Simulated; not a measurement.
C₄H₃NO₂, SMILES O=C1C=CC(=O)N1, a geometry optimisation

Computed with the DFT code, driven from Python.

Script `run_opt.py`:
```python
import argparse

import dft as az
import numpy as np

parser = argparse.ArgumentParser(description="Minimum-energy structure of C4H3NO2.")
parser.add_argument("--basis-set", required=True, help="basis")
parser.add_argument("--xc", required=True, help="exchange-correlation functional")
args = parser.parse_args()

geometry_ang = [
    ("O", (1.8519, -1.3624, -0.8494)),
    ("C", (0.8876, -0.6364, -0.4422)),
    ("C", (-0.102, -1.0489, 0.5713)),
    ("C", (-0.8419, -0.0263, 0.7769)),
    ("C", (-0.5154, 1.0453, -0.1339)),
    ("O", (-1.076, 2.1443, -0.1982)),
    ("N", (0.586, 0.6242, -0.8016)),
    ("H", (-0.0105, -1.9965, 1.0562)),
    ("H", (-1.7469, 0.0402, 1.4977)),
    ("H", (1.0504, 1.1653, -1.4739)),
]
geometry = az.Crystal.molecule()
for symbol, xyz in geometry_ang:
    geometry = geometry.atom(symbol, xyz)

calculation = geometry.calculation().basis(gaussian=args.basis_set).functional(args.xc)
symbols = [site.symbol for site in geometry.cartesian_sites]
start = np.array([site.position_ang for site in geometry.cartesian_sites], dtype=float)
def progress(event):
    if event["event"] == "relax_step":
        row = event["data"]
        print(f"step {row['step']:3d}  E = {row['lagrangian_ev']:.6f} eV  max force {row['allowed_force_max_ev_ang']:.4f} eV/A")


r = calculation.relax(force_tolerance=0.01).session().plan().execute(on_event=progress).report
end = np.array(r["positions_ang"])

print(f"E = {r['free_energy_ev']:.6f} eV = {r['free_energy_ev'] / 27.211386246:.7f} Ha")
print("converged:", r["converged"], " doubts:", r["published_state_doubts"] or "none")

print("bond        before    after (A)")
for i, j in [(0, 1), (1, 2), (1, 6), (2, 3), (2, 7), (3, 4), (3, 8), (4, 5), (4, 6), (6, 9)]:
    d0, d1 = (np.linalg.norm(xyz[i] - xyz[j]) for xyz in (start, end))
    print(f"{symbols[i]}{i}-{symbols[j]}{j}".ljust(10), f"{d0:8.4f} {d1:8.4f}")
for i, j, k in [(0, 1, 2), (0, 1, 6), (2, 1, 6), (1, 2, 3), (1, 2, 7), (3, 2, 7), (2, 3, 4), (2, 3, 8)]:
    u, v = end[i] - end[j], end[k] - end[j]
    print(f"angle {symbols[i]}{i}-{symbols[j]}{j}-{symbols[k]}{k}: {np.degrees(np.arccos(np.clip(u @ v / np.linalg.norm(u) / np.linalg.norm(v), -1, 1))):.2f} deg")
with open("c4h3no2_opt.xyz", "w") as handle:
    handle.write(f"{len(symbols)}\nrelaxed C4H3NO2\n")
    handle.writelines(f"{s:2s} {x:11.6f} {y:11.6f} {z:11.6f}\n" for s, (x, y, z) in zip(symbols, end))
```

Output of `python run_opt.py --basis-set cc-pVDZ --xc pbe0`:
```text
step   1  E = -9770.123985 eV  max force 5.4264 eV/A
step   2  E = -9770.658343 eV  max force 1.7522 eV/A
step   3  E = -9770.680149 eV  max force 1.1724 eV/A
step   4  E = -9770.716772 eV  max force 0.5632 eV/A
step   5  E = -9770.742552 eV  max force 0.0615 eV/A
step   6  E = -9770.742667 eV  max force 0.0135 eV/A
step   7  E = -9770.742670 eV  max force 0.0056 eV/A
E = -9770.742690 eV = -359.0681710 Ha
converged: True  doubts: none
bond        before    after (A)
O0-C1        1.2739   1.2063
C1-C2        1.4753   1.4992
C1-N6        1.3451   1.3893
C2-C3        1.2788   1.3367
C2-H7        1.0684   1.0886
C3-C4        1.4438   1.4992
C3-H8        1.1589   1.0886
C4-O5        1.2354   1.2063
C4-N6        1.3551   1.3893
N6-H9        0.9800   1.0118
angle O0-C1-C2: 128.30 deg
angle O0-C1-N6: 126.40 deg
angle C2-C1-N6: 105.30 deg
angle C1-C2-C3: 108.77 deg
angle C1-C2-H7: 121.83 deg
angle C3-C2-H7: 129.40 deg
angle C2-C3-C4: 108.77 deg
angle C2-C3-H8: 129.40 deg
```

`c4h3no2_opt.xyz`, as written:
```text
10
relaxed C4H3NO2
O     1.844707   -1.315080   -0.887413
C     0.929819   -0.666631   -0.442917
C    -0.064521   -1.061067    0.607529
C    -0.910148   -0.044366    0.802760
C    -0.526192    1.083920   -0.106751
O    -1.049683    2.164842   -0.219176
N     0.579764    0.626170   -0.812114
H    -0.035775   -2.037830    1.087325
H    -1.755697    0.030008    1.484387
H     1.070925    1.168834   -1.510730
```

Caveats:
- The settings weren't tested for convergence.
- The end point is the stationary point reached from this start; no frequency run checks that it is a minimum, and the basis set is modest.
- Run time: 45 s on 1 thread of Arm Neoverse V2, on a shared host, peak memory 0.33 GiB.

(A comment or docstring line of the script was reworded after the run, the code is as it ran; lines on the test bed's own set-up are left out of the output.)
